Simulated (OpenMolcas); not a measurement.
**HF/ANO-S-MB run of CBrCl3 (bromotrichloromethane)**

Aim: a single-point energy of CBrCl3 (bromotrichloromethane). 

The results are computed with OpenMolcas 26.06.

## Step 1: Starting point

CBrCl3: 5 atoms, total charge 0, spin state singlet. SMILES: `ClC(Cl)(Cl)Br`. The coordinates come from a GFN2-xTB relaxation.

Bond lengths: Cl1–C2 1.769 Å, C2–Cl3 1.769 Å, C2–Cl4 1.767 Å, C2–Br5 1.961 Å. Angles: Cl1–C2–Cl3 109.6°, Cl1–C2–Cl4 109.7°, Cl1–C2–Br5 109.2°, Cl3–C2–Cl4 109.7°, Cl3–C2–Br5 109.6°, Cl4–C2–Br5 109.1°.

## Step 2: The energy at HF/ANO-S-MB

step1.input

```
>>> EXPORT MOLCAS_PRINT=2

&GATEWAY
  COORD
  5
  bohr
  Cl     0.35405909    -0.93962852     3.21438634
  C     -0.04990767    -0.05945078     0.01547686
  Cl    -3.22672626     0.83527784    -0.51124651
  Cl     0.73652076    -2.63064994    -1.96588209
  Br     2.18605408     2.79447030    -0.75273461
  BASIS
  ANO-S-MB
  GROUP
  NoSym

&SEWARD

&SCF
  PRORBITALS
  1 1
```

Command:

```sh
$ export MOLCAS_MEM=1860
$ pymolcas step1.input > step1.log
```

What it wrote:

```text
--- Start Module: gateway ---

                                              &GATEWAY

                       available to each process: 1.9 GB of memory, 1 thread

++    Symmetry information:
      ---------------------

                    Character Table for C1

                             E
                    a        1  x, y, xy, Rz, z, xz, Ry, yz, Rx, I
--

++    Basis set information:
      ----------------------

      Basis set label: CL.ANO-S...3S2P.

      Electronic valence basis set:
      ------------------
      Associated Effective Charge  17.000000 au
      Associated Actual Charge     17.000000 au
      Nuclear Model: Point charge

      Shell  nPrim  nBasis  Cartesian Spherical Contaminant
         s      13       3        X
         p      10       2        X

      Basis set label: C.ANO-S...2S1P.

      Electronic valence basis set:
      ------------------
      Associated Effective Charge   6.000000 au
      Associated Actual Charge      6.000000 au
      Nuclear Model: Point charge

      Shell  nPrim  nBasis  Cartesian Spherical Contaminant
         s      10       2        X
         p       6       1        X

      Basis set label: CL.ANO-S...3S2P.

      Electronic valence basis set:
      ------------------
      Associated Effective Charge  17.000000 au
      Associated Actual Charge     17.000000 au
      Nuclear Model: Point charge

      Shell  nPrim  nBasis  Cartesian Spherical Contaminant
         s      13       3        X
         p      10       2        X

      Basis set label: BR.ANO-S...4S3P1D.

      Electronic valence basis set:
      ------------------
      Associated Effective Charge  35.000000 au
      Associated Actual Charge     35.000000 au
      Nuclear Model: Point charge

      Shell  nPrim  nBasis  Cartesian Spherical Contaminant
         s      17       4        X
         p      15       3        X
         d       9       1                 X
--

[... 90 lines left out ...]
      Nuclear repulsion energy =  617.30536848
[... 40 lines left out ...]
++ Convergence information
                                   SCF        iterations: Energy and convergence statistics
[... 17 lines left out ...]
       Convergence after  10 Iterations
[... 3 lines left out ...]
 *                                             SCF/KS-DFT Program, Final results                                             *
 *                                                       Final Results                                                       *
[... 105 lines left out ...]
      NBO located      1.000 non-bonded electrons on atom BR5
      NBO located      1.000 non-bonded electrons on atom BR5
      NBO located      1.000 non-bonded electrons on atom BR5
      NBO located      1.000 non-bonded electrons on atom BR5
      NBO located      1.000 non-bonded electrons on atom BR5
      NBO located      1.000 non-bonded electrons on atom BR5
      NBO located      1.000 non-bonded electrons on atom BR5
      NBO located      1.000 non-bonded electrons on atom BR5
      NBO located      1.000 non-bonded electrons on atom BR5
      NBO located      1.000 non-bonded electrons on atom BR5
      NBO located      1.000 non-bonded electrons on atom BR5
      NBO located      1.000 non-bonded electrons on atom BR5
      NBO located      1.000 non-bonded electrons on atom BR5
      The remaining    8.395 electrons are to be considered as diffuse
--

++    Molecular properties:
      ---------------------

      Charge (e):
                      =   -0.0000
      Dipole Moment (debye):
      Origin of the operator (angstrom)=    0.2627    0.3356   -0.0904
                   X=  2.3067E-01               Y=  2.9575E-01               Z= -8.1985E-02           Total=  3.8392E-01
      Quadrupole Moment (debye*angstrom):
      Origin of the operator (angstrom)=    0.2627    0.3356   -0.0904
                  XX= -6.5549E+01              XY=  5.3339E-01              XZ= -1.4213E-01              YY= -6.5314E+01
                  YZ= -1.8065E-01              ZZ= -6.5937E+01
      In traceless form (debye*angstrom)
                  XX=  7.6230E-02              XY=  8.0008E-01              XZ= -2.1320E-01              YY=  4.2956E-01
                  YZ= -2.7098E-01              ZZ= -5.0579E-01
--

--- Stop Module: scf /rc=_RC_ALL_IS_WELL_ ---

.##################.
.# Happy landing! #.
.##################.

    Timing: Wall=3.38 User=2.96 System=0.41
```

Wall time 3.6 s (1 thread of Intel Xeon Platinum 8559C (Emerald Rapids), shared host); peak memory 0.38 GiB.

## Step 3: Summary of results

At HF/ANO-S-MB:

| quantity | value |
| --- | --- |
| total energy | -3988.54885 Eh |
| dipole moment | 0.38 D |
| HOMO energy | -12.64 eV |
| LUMO energy | 1.63 eV |
| HOMO–LUMO gap | 14.28 eV |
